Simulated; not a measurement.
# C3H9ClSi2: the cost of one run

All numbers below are computed with an electronic-structure code (RKS r2SCAN-D4/STO-3G).

### 1 The structure to begin with

Bond lengths: C1–C2 1.362 Å, C2–Cl3 1.739 Å, C2–Si4 1.874 Å, Si4–Si5 2.253 Å, Si5–C6 1.866 Å, C1–H7 1.063 Å, C1–H8 1.069 Å, Si4–H9 1.500 Å, Si4–H10 1.533 Å, Si5–H11 1.491 Å, Si5–H12 1.456 Å, C6–H13 1.080 Å, C6–H14 1.092 Å, C6–H15 1.098 Å. Angles (14 of 24 angles, heavy atoms first): C1–C2–Cl3 117.3°, C1–C2–Si4 124.3°, Cl3–C2–Si4 118.3°, C2–Si4–Si5 111.9°, Si4–Si5–C6 108.2°, C2–C1–H7 120.9°, C2–C1–H8 118.6°, C2–Si4–H9 107.6°, C2–Si4–H10 105.8°, Si5–Si4–H9 113.8°, Si5–Si4–H10 111.1°, Si4–Si5–H11 109.6°, Si4–Si5–H12 111.1°, C6–Si5–H11 109.7°.

Coordinates:

```xyz
15

C    -1.7911   -1.0434    1.9015
C    -1.2864    0.0321    1.2359
Cl   -0.6736    1.3475    2.1947
Si   -1.1167    0.1348   -0.6280
Si    0.9650   -0.3912   -1.3109
C     2.1494    0.8536   -0.5825
H    -2.2446   -1.8479    1.3751
H    -1.8478   -1.0053    2.9687
H    -1.5634    1.5032   -1.0502
H    -2.1479   -0.8481   -1.1947
H     1.3167   -1.7591   -0.8333
H     1.0678   -0.3463   -2.7625
H     2.1099    0.8258    0.4967
H     1.8732    1.8727   -0.8605
H     3.1678    0.6207   -0.9205
```

### 2 Relaxing the start

The input, input.yaml:

```yaml
crystal:
  periodic: [false, false, false]
  atoms:
    - { symbol: C, position_ang: [-1.7911, -1.0434, 1.9015] }
    - { symbol: C, position_ang: [-1.2864, 0.0321, 1.2359] }
    - { symbol: Cl, position_ang: [-0.6736, 1.3475, 2.1947] }
    - { symbol: Si, position_ang: [-1.1167, 0.1348, -0.628] }
    - { symbol: Si, position_ang: [0.965, -0.3912, -1.3109] }
    - { symbol: C, position_ang: [2.1494, 0.8536, -0.5825] }
    - { symbol: H, position_ang: [-2.2446, -1.8479, 1.3751] }
    - { symbol: H, position_ang: [-1.8478, -1.0053, 2.9687] }
    - { symbol: H, position_ang: [-1.5634, 1.5032, -1.0502] }
    - { symbol: H, position_ang: [-2.1479, -0.8481, -1.1947] }
    - { symbol: H, position_ang: [1.3167, -1.7591, -0.8333] }
    - { symbol: H, position_ang: [1.0678, -0.3463, -2.7625] }
    - { symbol: H, position_ang: [2.1099, 0.8258, 0.4967] }
    - { symbol: H, position_ang: [1.8732, 1.8727, -0.8605] }
    - { symbol: H, position_ang: [3.1678, 0.6207, -0.9205] }
basis:
  gaussian: { orbitals: STO-3G }
hamiltonian:
  xc: r2scan
  dispersion: d4
relax:
  f_tol: 0.02
  max_steps: 40
```

The run is started by

```console
$ dft run input.yaml --threads 1 --pin off --max-ram 2048MiB --backend cpu --events-out ev --progress --plain --runs-dir out
```

**Question.** How long does this run take on 1 thread of Arm Neoverse V1, shared host, and how much memory does it need?

About 1.9 min, with a peak of 0.16 GiB.
